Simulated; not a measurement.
# BiB: a trial structure relaxed

Aim: relax BiB from this start, CuPt (L1_1) type (R-3m, No. 166), and see where it ends.

Program: an electronic-structure code. Level of theory: DFT PBE, scalar-relativistic, plane waves, PAW. These are calculated values, not measurements.

### Step 1. The starting structure

Symmetry: R-3m, No. 166, trigonal system. Conventional cell: a = 2.970 Å, b = 2.970 Å, c = 14.188 Å, α = 90.00°, β = 90.00°, γ = 120.00°. B (site symmetry -3m) has 6 Bi at 2.92 Å and 6 B at 2.97 Å as nearest neighbours. Bi (site symmetry -3m) is surrounded by 6 B at 2.92 Å and 6 Bi at 2.97 Å.

As a file:

```cif
data_structure
_symmetry_space_group_name_H-M 'P 1'
_symmetry_Int_Tables_number 1
_cell_length_a 5.0305
_cell_length_b 5.0305
_cell_length_c 5.0305
_cell_angle_alpha 34.334
_cell_angle_beta 34.334
_cell_angle_gamma 34.334
_cell_volume 36.12
loop_
_atom_site_label
_atom_site_type_symbol
_atom_site_fract_x
_atom_site_fract_y
_atom_site_fract_z
_atom_site_occupancy
B1 B 0.50000 0.50000 0.50000 1
Bi1 Bi 0.00000 0.00000 0.00000 1
```

### Step 2. A first look at the start

input.yaml reads:

```yaml
crystal:
  lattice:
    - [1.4847948678, 0.8572467166, 4.729346616]
    - [-1.4847948678, 0.8572467166, 4.729346616]
    - [0.0, -1.7144934332, 4.729346616]
  atoms:
    - { symbol: B, position: [0.5, 0.5, 0.5] }
    - { symbol: Bi, position: [0.0, 0.0, 0.0] }
basis:
  ecutwfc: 420
kpoints:
  mp_grid: { grid: [6, 6, 6] }
hamiltonian:
  xc: pbe
scf:
  occupations: { method: gaussian, width: 0.1 }
  lower_state_search: "off"
output:
  forces: true
  stress: true
  eigenvalues: true
```

Launch:

```bash
> dft run input.yaml --threads 1 --pin off --max-ram 2560MiB --backend cpu --events-out ev --progress --plain --runs-dir out
```

The program printed:

```text
[... 33 lines left out ...]
SCF 1 converged in 7 iterations: F = -12547.986564 eV  dr2 = 1.25e-8
SCF converged after 7 iterations
Free energy (F): -12547.986564 eV
Harris-Foulkes:  -12547.986564 eV  (|F-HF|=1.10e-8)
Internal energy: -12547.978755 eV  (E = F + TS)
E sigma→0 (E₀):  -12547.982660 eV
Entropy (-TS):   -0.007809 eV (-3.904 meV/atom)
Fermi energy:    12.549961 eV
--- Per-component energies (eV) ---
  E_band       = -53.996459
  E_kinetic    = 343.353384
  E_local      = -1559.438691  (includes V_loc(G=0)·N_el)
  E_nonlocal   = 576.504909
  E_hartree    = 527.342146
  E_xc         = -182.654773
  E_vxc        = -181.416088  (∫ρ·V_xc dr)
  E_paw        = -10741.077923  (= ΣΔE_a)
  E_vpaw       = -287.686725  (= ΣTr[D̂ρ^β])
  E_aug_tail   = -0.000423  (compensation charges beyond the density's cutoff)
  E_ewald      = -1512.007383
  E_smearing   = -0.007809  (= −TS)
  E_closure    = -0.000000  (closes the sum)
  Σ components = -12547.986564   (vs F -12547.986564, Δ=0.00e0)
--- Forces (eV/Å), atoms counted from 1 ---
  atom   1  B     -0.00000000     0.00000000    -0.00000000
  atom   2  Bi     0.00000000    -0.00000000    -0.00000000
  max |Σ_I F_I| component: 1.58e-30 eV/Å
--- Stress (GPa, compression-positive) ---
       32.793102      -0.000000      -0.000000
       -0.000000      32.793102       0.000000
       -0.000000       0.000000      -9.746663
  P = ⅓ Tr σ = 18.6132 GPa (186.132 kbar)
--- Band table (eV; the first three rows and the last of 32) ---
  k-point 0: bands = ["-11.1148", "-11.0899", "-11.0899", "-10.6035", "-10.6035", "-2.9344", "6.2397", "6.7256", "17.1818", "17.1818", "19.5738", "22.1313", "22.1313"]
  k-point 1: bands = ["-11.1603", "-10.9644", "-10.9382", "-10.6937", "-10.6234", "-2.2536", "6.3204", "7.8668", "14.8522", "16.7015", "17.3538", "19.3075", "19.9052"]
  k-point 2: bands = ["-11.2931", "-10.8674", "-10.6876", "-10.6634", "-10.6223", "-0.1504", "7.1240", "9.6692", "10.3734", "13.2682", "15.9507", "17.2267", "17.2386"]
  k-point 31: bands = ["-11.1106", "-11.0901", "-11.0901", "-10.6034", "-10.6034", "-2.6218", "3.0197", "13.7615", "14.2335", "17.3790", "17.3790", "21.4535", "21.4535"]
```

Run time: 1.1 s. Hardware: 1 thread of Arm Neoverse V2, shared host; peak memory 0.28 GiB.

The probe gives pressure 18.6 GPa, largest force 0.00 eV/Å, gap on this mesh none (metal). With stress or forces this large, a rough relaxation on a coarse mesh goes ahead of the careful one.

### Step 3. Rough relaxation on the coarse mesh

Changes to input.yaml since step 2:

```diff
@@ -21 +21,6 @@
   eigenvalues: true
+relax:
+  adjacent_minimum: "off"
+  f_tol: 0.04
+  max_steps: 70
+  cell: { stress_tol: 0.4 }
```

Launch:

```bash
> dft run input.yaml --threads 1 --pin off --max-ram 2560MiB --backend cpu --events-out ev --progress --plain --runs-dir out
```

The program printed:

```text
Warning: RAYON_NUM_THREADS=1 ignored (pool sized by the plan → 1); use --threads N
basis.fft_grid_basis auto: the FFT boxes are laid along the combinations [[1, 0, -1], [0, 1, -1], [0, 0, 1]] of the cell's own vectors, 2.970, 2.970 and 5.031 Å long. The dense box has 20×20×36 points. Along the cell's own vectors, as sized, it would have 36×36×36, 3.24 times as many. Of the 12 symmetry operations that the crystal satisfies within crystal.symmetry.tolerance (time reversal apart; of a slab, those that keep its plane) the dense box along the cell's own vectors carries 12, and the one as laid loses 8 of those. basis.fft_grid_basis: typed keeps the cell's own vectors: state it where this run's energies or levels are differenced outside the engine with another run's, or held beside a run that keeps those vectors.
Engine: dft, aarch64-unknown-linux-gnu
Pseudopotentials: kind: paw
Pseudopotential: B, paw, valence charge 3, recommended cutoff 420 eV (normal), B.paw
Pseudopotential: Bi, paw, valence charge 15, recommended cutoff 420 eV (normal), Bi.paw
Functional definition: PBE
  parameter kappa = 0.804
  parameter beta = 0.06672455060314922
  exchange = pbe_x(kappa = kappa, mu = beta*pi^2/3)
  correlation = pbe_c(beta = beta)
Crystal: 2 atoms, lattice volume = 36.118 Å³
Basis set: ecut = 420 eV, 681 PW (Γ), FFT grids on a1−a3, a2−a3, a3, exchange–correlation on 40×40×72 points (8 copies of the dense FFT grid, shifted against one another)
Bands: 13, of which v1, the nominal top of the filled ones, is band 9 counted from 1 (8 counted from 0)
Symmetry: 12 space group operations
Space group: R-3m (ITA 166), of the structure as read, at distance tolerance 3.3e-5 Å
k-points: 32 of 216
Non-local potential: B, projectors of the file, l = 0: 2, l = 1: 2, l = 2: 1
Non-local potential: Bi, projectors of the file, l = 0: 2, l = 1: 2, l = 2: 2, l = 3: 2
PAW form: soft (Blöchl's): semilocal exchange-correlation on the pseudo side does not see the compensation charge
PAW one-centre angular grid: B, 110 points (default); XC on 64 Gauss nodes
PAW one-centre angular grid: Bi, 590 points (default); XC on 64 Gauss nodes
Initial density: superposition of atomic densities (neutral atoms: chi_scale 0, normalization atom), corrected by the library's trained network
Initial wavefunctions: pseudopotential atomic-orbital guess
Functional: x = pbe(κ = 0.804, μ = 0.2195149727645171), c = pbe(β = 0.06672455060314922)
SCF iter   1: F=—  HF=-12547.987609 eV  |F-HF|=—  |Δ(HF+E_count)|=         —  Δρ=3.39e-3  dr2=4.30e-3  ethr=1.77e-3  ⟨swp⟩=5.2  Hψ=2146  notcnv=0
preconditioner: auto → none  [metal: Δε(μ)=0.009 eV  Ē_g=19.002 eV  σ=0.100 eV  W_gap=0.05  n_scr=2 (ndim 8)  ℏωp=26.2 eV  f_vac=0.000  D(μ)=1.56/eV (n_scr^D=16)  sad-step TF]
SCF iter   2: F=—  HF=-12547.986835 eV  |F-HF|=—  |Δ(HF+E_count)|=   7.75e-4  Δρ=2.26e-3  dr2=2.15e-3  ethr=2.39e-5  ⟨swp⟩=2.6  Hψ=962  notcnv=0
SCF iter   3: F=—  HF=-12547.986680 eV  |F-HF|=—  |Δ(HF+E_count)|=   1.55e-4  Δρ=9.70e-4  dr2=2.69e-4  ethr=1.19e-5  ⟨swp⟩=2.8  Hψ=690  notcnv=0
SCF iter   4: F=—  HF=-12547.986548 eV  |F-HF|=—  |Δ(HF+E_count)|=   1.32e-4  Δρ=3.00e-4  dr2=2.14e-5  ethr=1.49e-6  ⟨swp⟩=2.0  Hψ=596  notcnv=0
SCF iter   5: F=—  HF=-12547.986567 eV  |F-HF|=—  |Δ(HF+E_count)|=   1.90e-5  Δρ=1.31e-4  dr2=7.80e-6  ethr=1.19e-7  ⟨swp⟩=2.0  Hψ=683  notcnv=0
SCF iter   6: F=—  HF=-12547.986564 eV  |F-HF|=—  |Δ(HF+E_count)|=   2.59e-6  Δρ=5.63e-5  dr2=8.86e-7  ethr=4.33e-8  ⟨swp⟩=2.0  Hψ=684  notcnv=0
SCF iter   7: F=-12547.986564 eV  HF=-12547.986564 eV  |F-HF|=1.11e-8  |Δ(HF+E_count)|=   4.55e-7  Δρ=6.97e-6  dr2=1.26e-8  ethr=5.56e-10  ⟨swp⟩=5.1  Hψ=1986  notcnv=0
SCF 1 converged in 7 iterations: F = -12547.986564 eV  dr2 = 1.26e-8
relax step   1: F+E_penalty+E_count = -12547.98656382 eV  Δ(F+E_penalty+E_count) = +0.000e0 eV  max|allowed force component| = 5.259e-31 eV/Å  Δτ_max = 0.0000 Å  P = +18.613 GPa  Ω = 36.118 Å³  (7 SCF iters, dr2 threshold 1.00e-7 eV, accepted)
Crystal: 2 atoms, lattice volume = 39.106 Å³
Basis set: ecut = 420 eV, 753 PW (Γ), FFT grids on a1−a3, a2−a3, a3, exchange–correlation on 40×40×72 points (8 copies of the dense FFT grid, shifted against one another)
Initial density: handed on by an earlier stage of this run
Initial wavefunctions: those handed on with the density
iter 1 solved again at ethr=1.20e-5 eV; its pass at ethr=3.10e-3 eV (dr2=2.16e-3 eV) is discarded
SCF iter   1: F=—  HF=-12548.564997 eV  |F-HF|=—  |Δ(HF+E_count)|=         —  Δρ=2.59e-3  dr2=2.21e-3  ethr=1.20e-5  ⟨swp⟩=1.7  Hψ=3243  notcnv=0
preconditioner: auto → none  [metal: Δε(μ)=0.101 eV  Ē_g=18.612 eV  σ=0.100 eV  W_gap=0.46  n_scr=8 (ndim 8)  ℏωp=25.2 eV  f_vac=0.000  D(μ)=1.17/eV (n_scr^D=2)]
SCF iter   2: F=—  HF=-12548.564806 eV  |F-HF|=—  |Δ(HF+E_count)|=   1.92e-4  Δρ=1.20e-3  dr2=4.16e-4  ethr=1.20e-5  ⟨swp⟩=1.0  Hψ=416  notcnv=0
SCF iter   3: F=—  HF=-12548.564807 eV  |F-HF|=—  |Δ(HF+E_count)|=   1.47e-6  Δρ=1.23e-4  dr2=3.71e-6  ethr=2.31e-6  ⟨swp⟩=2.0  Hψ=481  notcnv=0
SCF iter   4: F=—  HF=-12548.564833 eV  |F-HF|=—  |Δ(HF+E_count)|=   2.58e-5  Δρ=3.37e-5  dr2=3.76e-7  ethr=2.06e-8  ⟨swp⟩=2.1  Hψ=690  notcnv=0
iter 5 did not close the SCF: its close was put off for the readings that it lacked (scf_convergence_deferred on its scf_iter line)
SCF iter   5: F=-12548.564833 eV  HF=-12548.564833 eV  |F-HF|=1.34e-9  |Δ(HF+E_count)|=   9.00e-8  Δρ=7.68e-6  dr2=8.11e-9  ethr=2.09e-9  ⟨swp⟩=2.0  Hψ=622  notcnv=0
SCF iter   6: F=-12548.564833 eV  HF=-12548.564833 eV  |F-HF|=6.38e-10  |Δ(HF+E_count)|=   1.58e-9  Δρ=1.32e-6  dr2=9.30e-10  ethr=4.51e-11  ⟨swp⟩=2.1  Hψ=1450  notcnv=0
SCF 2 converged in 6 iterations: F = -12548.564833 eV  dr2 = 9.30e-10
relax step   2: F+E_penalty+E_count = -12548.56483280 eV  Δ(F+E_penalty+E_count) = -5.783e-1 eV  max|allowed force component| = 1.578e-30 eV/Å  Δτ_max = 0.0000 Å  P = +6.443 GPa  Ω = 39.106 Å³  energy of the carried Pulay correction = -1.514e-3 eV  (6 SCF iters, dr2 threshold 2.00e-7 eV, accepted)
Crystal: 2 atoms, lattice volume = 39.608 Å³
Basis set: ecut = 420 eV, 789 PW (Γ), FFT grids on a1−a3, a2−a3, a3, exchange–correlation on 40×40×72 points (8 copies of the dense FFT grid, shifted against one another)
iter 1 solved again at ethr=6.89e-5 eV; its pass at ethr=3.10e-3 eV (dr2=1.24e-2 eV) is discarded
SCF iter   1: F=—  HF=-12548.882186 eV  |F-HF|=—  |Δ(HF+E_count)|=         —  Δρ=3.87e-3  dr2=1.23e-2  ethr=6.89e-5  ⟨swp⟩=1.2  Hψ=2954  notcnv=0
preconditioner: auto → none  [metal: Δε(μ)=0.034 eV  Ē_g=18.553 eV  σ=0.100 eV  W_gap=0.19  n_scr=8 (ndim 8)  ℏωp=25.0 eV  f_vac=0.000  D(μ)=1.44/eV (n_scr^D=14)]
SCF iter   2: F=—  HF=-12548.879637 eV  |F-HF|=—  |Δ(HF+E_count)|=   2.55e-3  Δρ=1.46e-3  dr2=1.15e-3  ethr=6.85e-5  ⟨swp⟩=1.0  Hψ=417  notcnv=0
SCF iter   3: F=—  HF=-12548.879486 eV  |F-HF|=—  |Δ(HF+E_count)|=   1.51e-4  Δρ=3.42e-4  dr2=4.57e-5  ethr=6.36e-6  ⟨swp⟩=1.7  Hψ=458  notcnv=0
SCF iter   4: F=—  HF=-12548.879494 eV  |F-HF|=—  |Δ(HF+E_count)|=   7.43e-6  Δρ=7.29e-5  dr2=1.02e-6  ethr=2.54e-7  ⟨swp⟩=2.0  Hψ=503  notcnv=0
iter 5 did not close the SCF: its close was put off for the readings that it lacked (scf_convergence_deferred on its scf_iter line)
SCF iter   5: F=-12548.879495 eV  HF=-12548.879495 eV  |F-HF|=1.76e-8  |Δ(HF+E_count)|=   1.52e-6  Δρ=8.37e-6  dr2=2.49e-8  ethr=5.69e-9  ⟨swp⟩=2.2  Hψ=611  notcnv=0
SCF iter   6: F=-12548.879495 eV  HF=-12548.879495 eV  |F-HF|=8.19e-11  |Δ(HF+E_count)|=   3.58e-9  Δρ=2.17e-6  dr2=8.67e-10  ethr=1.38e-10  ⟨swp⟩=2.9  Hψ=1613  notcnv=0
SCF 3 converged in 6 iterations: F = -12548.879495 eV  dr2 = 8.67e-10
relax step   3: F+E_penalty+E_count = -12548.87949531 eV  Δ(F+E_penalty+E_count) = -3.147e-1 eV  max|allowed force component| = 5.259e-31 eV/Å  Δτ_max = 0.0000 Å  P = +2.961 GPa  Ω = 39.608 Å³  energy of the carried Pulay correction = -1.718e-3 eV  (6 SCF iters, dr2 threshold 2.00e-7 eV, accepted)
[... from here on, the SCF cycles and remarks between the steps are left out ...]
relax step   4: F+E_penalty+E_count = -12549.05319345 eV  Δ(F+E_penalty+E_count) = -1.737e-1 eV  max|allowed force component| = 6.311e-30 eV/Å  Δτ_max = 0.0000 Å  P = +1.696 GPa  Ω = 39.466 Å³  energy of the carried Pulay correction = -1.609e-3 eV  (6 SCF iters, dr2 threshold 2.00e-7 eV, accepted)
relax step   5: F+E_penalty+E_count = -12549.21690749 eV  Δ(F+E_penalty+E_count) = -1.637e-1 eV  max|allowed force component| = 6.574e-32 eV/Å  Δτ_max = 0.0000 Å  P = +0.540 GPa  Ω = 39.063 Å³  energy of the carried Pulay correction = -1.371e-3 eV  (6 SCF iters, dr2 threshold 2.00e-7 eV, accepted)
relax step   6: F+E_penalty+E_count = -12549.48498486 eV  Δ(F+E_penalty+E_count) = -2.681e-1 eV  max|allowed force component| = 2.630e-31 eV/Å  Δτ_max = 0.0000 Å  P = -0.405 GPa  Ω = 38.301 Å³  energy of the carried Pulay correction = -9.517e-4 eV  (6 SCF iters, dr2 threshold 2.00e-7 eV, accepted)
relax step   7: F+E_penalty+E_count = -12549.70491587 eV  Δ(F+E_penalty+E_count) = -2.199e-1 eV  max|allowed force component| = 6.574e-31 eV/Å  Δτ_max = 0.0000 Å  P = +0.137 GPa  Ω = 36.992 Å³  energy of the carried Pulay correction = -2.433e-4 eV  (6 SCF iters, dr2 threshold 2.00e-7 eV, accepted)
relax step   8: F+E_penalty+E_count = -12549.88102686 eV  Δ(F+E_penalty+E_count) = -1.761e-1 eV  max|allowed force component| = 1.315e-30 eV/Å  Δτ_max = 0.0000 Å  P = +1.880 GPa  Ω = 35.572 Å³  energy of the carried Pulay correction = +5.502e-4 eV  (6 SCF iters, dr2 threshold 2.00e-7 eV, accepted)
relax step   9: F+E_penalty+E_count = -12549.92319094 eV  Δ(F+E_penalty+E_count) = -4.216e-2 eV  max|allowed force component| = 5.259e-31 eV/Å  Δτ_max = 0.0000 Å  P = -1.680 GPa  Ω = 35.835 Å³  energy of the carried Pulay correction = +4.575e-4 eV  (5 SCF iters, dr2 threshold 2.00e-7 eV, accepted)
relax step  10: F+E_penalty+E_count = -12549.94028813 eV  Δ(F+E_penalty+E_count) = -1.710e-2 eV  max|allowed force component| = 8.415e-30 eV/Å  Δτ_max = 0.0000 Å  P = +0.448 GPa  Ω = 35.520 Å³  energy of the carried Pulay correction = +6.108e-4 eV  (5 SCF iters, dr2 threshold 2.00e-7 eV, accepted)
relax step  11: F+E_penalty+E_count = -12549.93942828 eV  Δ(F+E_penalty+E_count) = +8.598e-4 eV  max|allowed force component| = 5.785e-30 eV/Å  Δτ_max = 0.0000 Å  P = -0.827 GPa  Ω = 35.958 Å³  energy of the carried Pulay correction = +3.720e-4 eV  (5 SCF iters, dr2 threshold 2.00e-7 eV, rejected (line search))
relax step  12: F+E_penalty+E_count = -12549.94042981 eV  Δ(F+E_penalty+E_count) = -1.417e-4 eV  max|allowed force component| = 2.630e-31 eV/Å  Δτ_max = 0.0000 Å  P = +0.035 GPa  Ω = 35.654 Å³  energy of the carried Pulay correction = +5.378e-4 eV  (6 SCF iters, accepted)
relax step  13: F+E_penalty+E_count = -12550.02006642 eV  Δ(F+E_penalty+E_count) = -7.964e-2 eV  max|allowed force component| = 1.643e-31 eV/Å  Δτ_max = 0.0000 Å  P = +2.950 GPa  Ω = 35.654 Å³  stress off target by 4.41e0 GPa  SCF on the basis re-selected at this cell (its energy is not comparable with the rows above)  (6 SCF iters)
relax step  14: F+E_penalty+E_count = -12550.04211760 eV  Δ(F+E_penalty+E_count) = -2.205e-2 eV  max|allowed force component| = 1.216e-30 eV/Å  Δτ_max = 0.0000 Å  P = +1.297 GPa  Ω = 36.343 Å³  energy of the carried Pulay correction = -3.693e-4 eV  (5 SCF iters, dr2 threshold 2.00e-7 eV, accepted)
relax step  15: F+E_penalty+E_count = -12550.04628778 eV  Δ(F+E_penalty+E_count) = -4.170e-3 eV  max|allowed force component| = 9.861e-31 eV/Å  Δτ_max = 0.0000 Å  P = +0.087 GPa  Ω = 36.885 Å³  energy of the carried Pulay correction = -6.564e-4 eV  (5 SCF iters, dr2 threshold 2.00e-7 eV, accepted)
iter 1 solved again at ethr=2.50e-7 eV; its pass at ethr=3.10e-3 eV (dr2=4.49e-5 eV) is discarded
SCF iter   1: F=—  HF=-12550.046710 eV  |F-HF|=—  |Δ(HF+E_count)|=         —  Δρ=3.66e-4  dr2=1.36e-6  ethr=2.50e-7  ⟨swp⟩=3.2  Hψ=3353  notcnv=0
preconditioner: auto → Kerker (q_TF=auto, 2.421 Å⁻¹)  [metal: Δε(μ)=0.059 eV  Ē_g=19.434 eV  σ=0.100 eV  W_gap=0.32  n_scr=14 (ndim 8)  ℏωp=25.9 eV  f_vac=0.000  D(μ)=0.88/eV (n_scr^D=8)]
SCF iter   2: F=—  HF=-12550.046945 eV  |F-HF|=—  |Δ(HF+E_count)|=   2.35e-4  Δρ=1.86e-4  dr2=3.54e-7  ethr=7.53e-9  ⟨swp⟩=2.0  Hψ=562  notcnv=0
SCF iter   3: F=—  HF=-12550.047024 eV  |F-HF|=—  |Δ(HF+E_count)|=   7.84e-5  Δρ=4.46e-6  dr2=3.64e-9  ethr=1.97e-9  ⟨swp⟩=2.0  Hψ=510  notcnv=0
SCF iter   4: F=-12550.047024 eV  HF=-12550.047024 eV  |F-HF|=1.45e-9  |Δ(HF+E_count)|=   1.92e-8  Δρ=1.42e-6  dr2=7.77e-10  ethr=7.11e-12  ⟨swp⟩=6.7  Hψ=1936  notcnv=0
SCF 16 converged in 4 iterations: F = -12550.047024 eV  dr2 = 7.77e-10
relax step  16: F+E_penalty+E_count = -12550.04702382 eV  Δ(F+E_penalty+E_count) = -7.360e-4 eV  max|allowed force component| = 1.052e-30 eV/Å  Δτ_max = 0.0000 Å  P = +0.097 GPa  Ω = 36.885 Å³  stress off target by 1.49e-1 GPa  SCF on the basis re-selected at this cell (its energy is not comparable with the rows above)  (4 SCF iters)
basis re-selected at this cell: Δ(F+E_penalty+E_count) = -7.360e-4 eV, ΔP = +0.010 GPa vs the last step (what re-selecting the basis moved, of the pressure what is left beyond the Pulay correction that the steps carried, after the strain that the cell walked since its last selection, with what the two solves' SCF thresholds leave and, on support functions, any second-order correction that the steps lacked; it is no measure of the basis error at this ecutwfc). This SCF's stress stands 1.49e-1 GPa from its target on what of the cell is left free (relax.cell.stress_tol is 4.00e-1 GPa) and its largest allowed force component is 1.05e-30 eV/Å (relax.f_tol is 4.00e-2 eV/Å): within both
SCF converged after 4 iterations
Free energy (F): -12550.047024 eV
Harris-Foulkes:  -12550.047024 eV  (|F-HF|=1.45e-9)
Internal energy: -12550.042600 eV  (E = F + TS)
E sigma→0 (E₀):  -12550.044812 eV
Entropy (-TS):   -0.004424 eV (-2.212 meV/atom)
Fermi energy:    11.908995 eV
--- Per-component energies (eV) ---
  E_band       = -58.113960
  E_kinetic    = 343.928085
  E_local      = -1391.694988  (includes V_loc(G=0)·N_el)
  E_nonlocal   = 574.762344
  E_hartree    = 442.327068
  E_xc         = -181.209061
  E_vxc        = -179.680492  (∫ρ·V_xc dr)
  E_paw        = -10742.703943  (= ΣΔE_a)
  E_vpaw       = -290.083043  (= ΣTr[D̂ρ^β])
  E_aug_tail   = -0.000424  (compensation charges beyond the density's cutoff)
  E_ewald      = -1595.451682
  E_smearing   = -0.004424  (= −TS)
  E_closure    = -0.000000  (closes the sum)
  Σ components = -12550.047024   (vs F -12550.047024, Δ=0.00e0)
--- Forces (eV/Å), atoms counted from 1 ---
  atom   1  B     -0.00000000     0.00000000    -0.00000000
  atom   2  Bi    -0.00000000     0.00000000     0.00000000
  max |Σ_I F_I| component: 2.10e-30 eV/Å
--- Stress (GPa, compression-positive) ---
        0.071051      -0.000000       0.000000
       -0.000000       0.071051      -0.000000
        0.000000      -0.000000       0.149085
  P = ⅓ Tr σ = 0.0971 GPa (0.971 kbar)
--- Band table (eV; the first three rows and the last of 32) ---
  k-point 0: bands = ["-10.9307", "-10.9307", "-10.9302", "-10.9005", "-10.9005", "-2.1541", "11.7720", "11.8463", "11.8463", "11.8527", "18.3997", "18.3997", "18.4145"]
  k-point 1: bands = ["-10.9287", "-10.9239", "-10.9225", "-10.8990", "-10.8975", "-1.7305", "8.7793", "11.8869", "11.9460", "13.7882", "16.9029", "17.0001", "17.0078"]
  k-point 2: bands = ["-10.9372", "-10.9344", "-10.9248", "-10.8676", "-10.8665", "-0.5279", "5.5397", "12.2976", "12.3403", "14.3617", "14.9645", "14.9771", "15.4438"]
  k-point 31: bands = ["-10.9455", "-10.9455", "-10.9223", "-10.8493", "-10.8493", "0.5847", "3.6156", "12.9536", "12.9536", "13.8016", "13.8016", "14.7202", "14.7369"]
--- Relaxed structure (14 steps of the walk, 13 accepted, 2 SCFs on fresh bases) ---
  F+E_penalty+E_count = -12550.04702382 eV   max|allowed force component| = 1.052e-30 eV/Å   (the final SCF, on the basis selected at the relaxed cell)
  cell:  # Å, volume = 36.8850 Å³
    - [1.8649293835699343, 1.0767174816237446, 3.0615005212229365]
    - [-1.8649293835699343, 1.0767174816237446, 3.0615005212229365]
    - [6.1606781446762414e-33, -2.153434963247489, 3.0615005212229365]
  atoms:
    - { symbol: B, position: [0.49999999999999994, 0.49999999999999994, 0.49999999999999994] }
    - { symbol: Bi, position: [-6.873429717406191e-35, -6.940855149509337e-35, -8.004790270257059e-36] }
```

Wall time 18 s (1 thread of Arm Neoverse V2, shared host); peak memory 0.3 GiB.

The steps of the relaxation:

```csv
step,energy from step 1 (eV/cell),largest force component (eV/Å),pressure (GPa),volume (Å³)
1,0.0000,0.0000,18.61,36.12
2,-0.5783,0.0000,6.44,39.11
3,-0.8929,0.0000,2.96,39.61
4,-1.0666,0.0000,1.70,39.47
5,-1.2303,0.0000,0.54,39.06
6,-1.4984,0.0000,-0.40,38.30
7,-1.7184,0.0000,0.14,36.99
8,-1.8945,0.0000,1.88,35.57
9,-1.9366,0.0000,-1.68,35.83
10,-1.9537,0.0000,0.45,35.52
11,-1.9529,0.0000,-0.83,35.96
12,-1.9539,0.0000,0.04,35.65
13,-2.0335,0.0000,2.95,35.65
14,-2.0556,0.0000,1.30,36.34
15,-2.0597,0.0000,0.09,36.88
16,-2.0605,0.0000,0.10,36.88
```

Step 1 is the start. Steps 13, 16 each repeat the geometry before them on a plane-wave basis chosen anew, so the energy can jump there without any move. Step 11 was tried and not accepted.

Lengths and angles in the start's conventional setting:

|  | before | after | change |
| --- | --- | --- | --- |
| a (Å) | 2.970 | 3.730 | +25.6 % |
| b (Å) | 2.970 | 3.730 | +25.6 % |
| c (Å) | 14.188 | 9.185 | -35.3 % |
| volume (Å³/atom) | 18.06 | 18.44 | +2.1 % |
| shortest distance (Å) | 2.921 | 2.642 | -9.5 % |
| space group (0.01 Å) | R-3m | R-3m | same |

The run keeps the 12 symmetry operations of the start, so it could not have lowered the symmetry.

[end of part 1 of 2]
